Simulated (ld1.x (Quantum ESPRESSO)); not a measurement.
# Os: generating and testing a PAW potential

Do these settings give a usable potential? It is generated, then checked for transferability, scattering, ghosts and hardness.

Method: ld1.x (Quantum ESPRESSO) 7.5, PBE, scalar-relativistic.

### Step 1. Settings

The settings as typed:

* element: osmium (Os, Z = 76)
* type: PAW
* frozen core: [Kr] 4d10
* valence charge: 30
* reference configuration: 4f14 5s2 5p6 5d6 6s2 6p0
* partial waves: 5s (bound): rcut 1.30, rcutus 1.40 bohr; 6s (bound): rcut 1.30, rcutus 1.40 bohr; 5p (bound): rcut 1.55, rcutus 1.85 bohr; 6p (bound, empty): rcut 1.55, rcutus 1.85 bohr; 5d (bound): rcut 1.50, rcutus 1.90 bohr; 5d channel at -0.15 Ry: rcut 1.50, rcutus 1.90 bohr; 4f (bound): rcut 0.65, rcutus 0.80 bohr; 4f channel at -0.9 Ry: rcut 0.65, rcutus 0.80 bohr
* local potential: all-electron potential smoothed inside 1.85 bohr (lloc = -1)
* core correction: Bessel-smoothed model core inside 0.65 bohr
* augmentation charge: PSQ, radius 0.70 bohr

The nodes and maxima of the atom's own shells, from an earlier all-electron run, set the scale for the radii.

All-electron outer shells of the reference configuration (PBE, scalar-relativistic, ld1.x):

| shell | level (eV) | outermost node (bohr) | outermost maximum (bohr) |
| --- | --- | --- | --- |
| 4p | -471.68 | 0.23 | 0.42 |
| 4d | -272.86 | 0.21 | 0.44 |
| 5s | -91.55 | 0.51 | 0.91 |
| 4f | -51.98 | – | 0.40 |
| 5p | -50.84 | 0.55 | 1.03 |
| 5d | -6.25 | 0.60 | 1.36 |
| 6s | -6.15 | 1.20 | 2.48 |
| 6p | -1.27 | 1.44 | 3.56 |

### Step 2. The generation run

Input file Os.in:

```
 &input
   title='Os', zed=76., rel=1, dft='PBE', iswitch=3,
   config='[Xe] 4f14 5d6 6s2 6p0',
   nld=4, rlderiv=2.05, eminld=-9.0, emaxld=5.0, deld=0.04
 /
 &inputp
   pseudotype=3, lpaw=.true., tm=.true., lloc=-1, rcloc=1.85,
   nlcc=.true., new_core_ps=.true., rcore=0.65,
   which_augfun='PSQ', rmatch_augfun=0.70,
   file_pseudopw='Os.UPF', file_wfcaegen='ae.wfc', file_wfcncgen='nc.wfc', file_beta='beta', file_chi='chi', file_wfcusgen='us.wfc'
 /
8
5S  1  0   2.00   0.00  1.30  1.40  0.0
6S  2  0   2.00   0.00  1.30  1.40  0.0
5P  2  1   6.00   0.00  1.55  1.85  0.0
6P  3  1   0.00   0.00  1.55  1.85  0.0
5D  3  2   6.00   0.00  1.50  1.90  0.0
5D  3  2   0.00  -0.15  1.50  1.90  0.0
4F  4  3  14.00   0.00  0.65  0.80  0.0
4F  4  3   0.00  -0.90  0.65  0.80  0.0
 &test
   configts(1)='4f14 5s2 5p6 5d6 6s2 6p0'
 /
```

Started as:

```console
$ ld1.x < Os.in > Os.out
```

The output, Os.out (without the banner and most projector matrices):

```text
     Program LD1 v.7.5
     --------------------------- All-electron run ----------------------------

     Os
     scalar relativistic calculation

     atomic number is 76.00
     dft =PBE   lsd =0 sic =0 latt =0  beta=0.20 tr2=1.0E-14
     Exchange-correlation= PBE
                           (   1   4   3   4   0   0   0)
     mesh =1275 r(mesh) =  98.91557 a.u. xmin = -7.00 dx = 0.01250
     1 Ry =  13.60569312 eV, c = 137.03599908

     n l     nl                  e(Ry)          e(Ha)          e(eV)
     1 0     1S 1( 2.00)     -5430.1462     -2715.0731    -73880.9027
     2 0     2S 1( 2.00)      -945.6987      -472.8494    -12866.8869
     2 1     2P 1( 6.00)      -823.3600      -411.6800    -11202.3830
     3 0     3S 1( 2.00)      -220.0785      -110.0393     -2994.3208
     3 1     3P 1( 6.00)      -184.1637       -92.0819     -2505.6750
     4 0     4S 1( 2.00)       -46.4449       -23.2225      -631.9155
     4 1     4P 1( 6.00)       -34.6678       -17.3339      -471.6795
     3 2     3D 1(10.00)      -144.0773       -72.0387     -1960.2717
     5 0     5S 1( 2.00)        -6.7289        -3.3645       -91.5514
     5 1     5P 1( 6.00)        -3.7366        -1.8683       -50.8392
     4 2     4D 1(10.00)       -20.0549       -10.0275      -272.8609
     4 3     4F 1(14.00)        -3.8204        -1.9102       -51.9789
     5 2     5D 1( 6.00)        -0.4597        -0.2299        -6.2549
     6 0     6S 1( 2.00)        -0.4518        -0.2259        -6.1465
     6 1     6P 1( 0.00)        -0.0933        -0.0466        -1.2693

     final scf error:  2.4E-15 reached in  25 iterations

     Etot =  -34507.716204 Ry,  -17253.858102 Ha, -469501.397053 eV

     Ekin =   38256.971299 Ry,   19128.485650 Ha,  520512.611315 eV
     Encl =  -85532.524044 Ry,  -42766.262022 Ha,-1163729.274171 eV
     Eh   =   13444.156886 Ry,    6722.078443 Ha,  182917.072883 eV
     Exc  =    -676.320346 Ry,    -338.160173 Ha,   -9201.807080 eV

     normalization and overlap integrals

     s(1S/1S) =  1.000000  <r> =   0.0177  <r2> =    0.0004  r(max) =   0.0110
     s(2S/2S) =  1.000000  <r> =   0.0749  <r2> =    0.0066  r(max) =   0.0636
     s(2P/2P) =  1.000000  <r> =   0.0673  <r2> =    0.0055  r(max) =   0.0520
     s(3S/3S) =  1.000000  <r> =   0.1939  <r2> =    0.0430  r(max) =   0.1794
     s(3P/3P) =  1.000000  <r> =   0.1945  <r2> =    0.0439  r(max) =   0.1772
     s(4S/4S) =  1.000000  <r> =   0.4318  <r2> =    0.2104  r(max) =   0.4042
     s(4P/4P) =  1.000000  <r> =   0.4594  <r2> =    0.2400  r(max) =   0.4250
     s(3D/3D) =  1.000000  <r> =   0.1762  <r2> =    0.0364  r(max) =   0.1450
     s(5S/5S) =  1.000000  <r> =   1.0059  <r2> =    1.1360  r(max) =   0.9110
     s(5P/5P) =  1.000000  <r> =   1.1696  <r2> =    1.5498  r(max) =   1.0323
     s(4D/4D) =  1.000000  <r> =   0.4890  <r2> =    0.2767  r(max) =   0.4357
     s(4F/4F) =  1.000000  <r> =   0.5565  <r2> =    0.3822  r(max) =   0.4042
     s(5D/5D) =  1.000000  <r> =   1.8168  <r2> =    3.9997  r(max) =   1.3590
     s(6S/6S) =  1.000000  <r> =   2.9803  <r2> =   10.1824  r(max) =   2.4763
     s(6P/6P) =  1.000000  <r> =   4.6965  <r2> =   26.2011  r(max) =   3.5582

     ------------------------ End of All-electron run ------------------------

     --------------------- Generating PAW atomic setup --------------------

      Generating local potential from pseudized AE potential:
      Matching radius rcloc =   1.8500

      Local pseudo, rcloc= 1.858 Estimated cut-off energy=     7.33 Ry

      Computing core charge for nlcc:

       r > 0.65 : true rho core
      Core charge pseudized with two Bessel functions
      Integrated core pseudo-charge :  26.66
      Wfc-us  5S rcutus= 1.411  Estimated cut-off energy=    26.83 Ry
      Wfc-us  6S rcutus= 1.411  Estimated cut-off energy=    51.03 Ry
      Wfc-us  5P rcutus= 1.858  Estimated cut-off energy=    24.90 Ry
      Wfc-us  6P rcutus= 1.858  Estimated cut-off energy=    45.91 Ry
      Wfc-us  5D rcutus= 1.905  Estimated cut-off energy=    31.71 Ry
      Wfc-us  5D rcutus= 1.905  Estimated cut-off energy=    32.78 Ry
      Wfc-us  4F rcutus= 0.794  Estimated cut-off energy=   252.57 Ry
      Wfc-us  4F rcutus= 0.794  Estimated cut-off energy=   288.50 Ry

     Required augmentation: PSQ   radius:    0.700000

     Q pseudized with Bessel functions
     Expected ecutrho=    1245.7606 due to l1=  3   l2=  3

     Estimated PAW energy =-1482.712947 Ryd

     The PAW screened D coefficients
     7.76359     2.52598     0.00000     0.00000     0.00000     0.00000
     0.00000     0.00000
     2.52598     0.79435     0.00000     0.00000     0.00000     0.00000
     0.00000     0.00000
     0.00000     0.00000    -0.70762     0.48341     0.00000     0.00000
     0.00000     0.00000
     0.00000     0.00000     0.48341     0.06615     0.00000     0.00000
     0.00000     0.00000
     0.00000     0.00000     0.00000     0.00000    -0.28047    -0.17895
     0.00000     0.00000
     0.00000     0.00000     0.00000     0.00000    -0.17895    -0.11345
     0.00000     0.00000
     0.00000     0.00000     0.00000     0.00000     0.00000     0.00000
   -20.87442   -10.46168
     0.00000     0.00000     0.00000     0.00000     0.00000     0.00000
   -10.46168    -5.72343

     The PAW descreened D coefficients (US)
    -3.04750    -1.10666     0.00000     0.00000     0.00000     0.00000
     0.00000     0.00000
    -1.10666    -0.45635     0.00000     0.00000     0.00000     0.00000
     0.00000     0.00000
     0.00000     0.00000     0.27136    -0.76370     0.00000     0.00000
     0.00000     0.00000
     0.00000     0.00000    -0.76370    -0.86373     0.00000     0.00000
     0.00000     0.00000
     0.00000     0.00000     0.00000     0.00000     0.29292     0.21149
     0.00000     0.00000
     0.00000     0.00000     0.00000     0.00000     0.21149     0.15202
     0.00000     0.00000
     0.00000     0.00000     0.00000     0.00000     0.00000     0.00000
   -16.05304    -6.94909
     0.00000     0.00000     0.00000     0.00000     0.00000     0.00000
    -6.94909    -3.53959

     ------------------- End of pseudopotential generation -------------------

     [... the all-electron block is printed once more ...]


     Computing logarithmic derivative in   2.04018
     Computing logarithmic derivative in   2.04018
     Computing the partial wave expansion
     R is outside the sphere for l=    0 j= 0.00
     R is outside the sphere for l=    0 j= 0.00
     R is outside the sphere for l=    1 j= 0.00
     R is outside the sphere for l=    1 j= 0.00
     R is outside the sphere for l=    2 j= 0.00
     R is outside the sphere for l=    2 j= 0.00
     R is outside the sphere for l=    3 j= 0.00
     R is outside the sphere for l=    3 j= 0.00

     ---------------------- Testing the pseudopotential ----------------------

     Os
     scalar relativistic calculation

     atomic number is 76.00   valence charge is 30.00
     dft = SLA  PW   PBX  PBC   lsd =0 sic =0 latt =0  beta=0.20 tr2=1.0E-14
     mesh =1275 r(mesh) =  98.91557 xmin = -7.00 dx = 0.01250

     n l     nl             e AE (Ry)        e PS (Ry)    De AE-PS (Ry)
     4 3     4F   1(14.00)       -3.82038       -3.82001       -0.00037
     1 0     5S   1( 2.00)       -6.72891       -6.72871       -0.00020
     2 1     5P   1( 6.00)       -3.73661       -3.73647       -0.00015
     3 2     5D   1( 6.00)       -0.45972       -0.45966       -0.00006
     2 0     6S   1( 2.00)       -0.45176       -0.45174       -0.00002
     3 1     6P   1( 0.00)       -0.09329       -0.09329       -0.00001

     eps = 4.6E-15  iter =  8

     Etot =  -34507.716204 Ry,  -17253.858102 Ha, -469501.397053 eV
     Etotps = -1482.712935 Ry,    -741.356468 Ha,  -20173.337184 eV

     Ekin =    1500.594287 Ry,     750.297144 Ha,   20416.625376 eV
     Encl =   -3132.981435 Ry,   -1566.490718 Ha,  -42626.383971 eV
     Ehrt =     825.995472 Ry,     412.997736 Ha,   11238.240914 eV
     Ecxc =    -676.321259 Ry,    -338.160630 Ha,   -9201.819503 eV
     (Ecc =    -126.855536 Ry,     -63.427768 Ha,   -1725.957491 eV)

     ---------------------- End of pseudopotential test ----------------------
```

It took 3.2 s on 1 thread of Intel Xeon Platinum 8488C, shared host. (Generation and the later configuration tests together.)

Partial waves on a coarse radial grid (AE all-electron, PS pseudo):

```
r (bohr)    5d AE   5d PS
   0.095   0.2366  0.0012
   0.190   0.0520  0.0092
   0.285  -0.2699  0.0300
   0.380  -0.3684  0.0676
   0.475  -0.2671  0.1238
   0.570  -0.0712  0.1975
   0.665   0.1436  0.2852
   0.760   0.3385  0.3817
   0.855   0.4983  0.4800
   0.950   0.6197  0.5733
   1.045   0.7058  0.6551
   1.140   0.7614  0.7203
   1.235   0.7924  0.7660
   1.330   0.8042  0.7915
   1.425   0.8015  0.7982
   1.520   0.7880  0.7894
   1.615   0.7669  0.7692
   1.710   0.7407  0.7419
   1.805   0.7110  0.7113
   1.900   0.6794  0.6794
   1.995   0.6468  0.6468
   2.090   0.6139  0.6139
   2.185   0.5813  0.5813
   2.280   0.5494  0.5494
   2.375   0.5185  0.5185
   2.470   0.4886  0.4886
```

(Continued in part 2 of 2.)
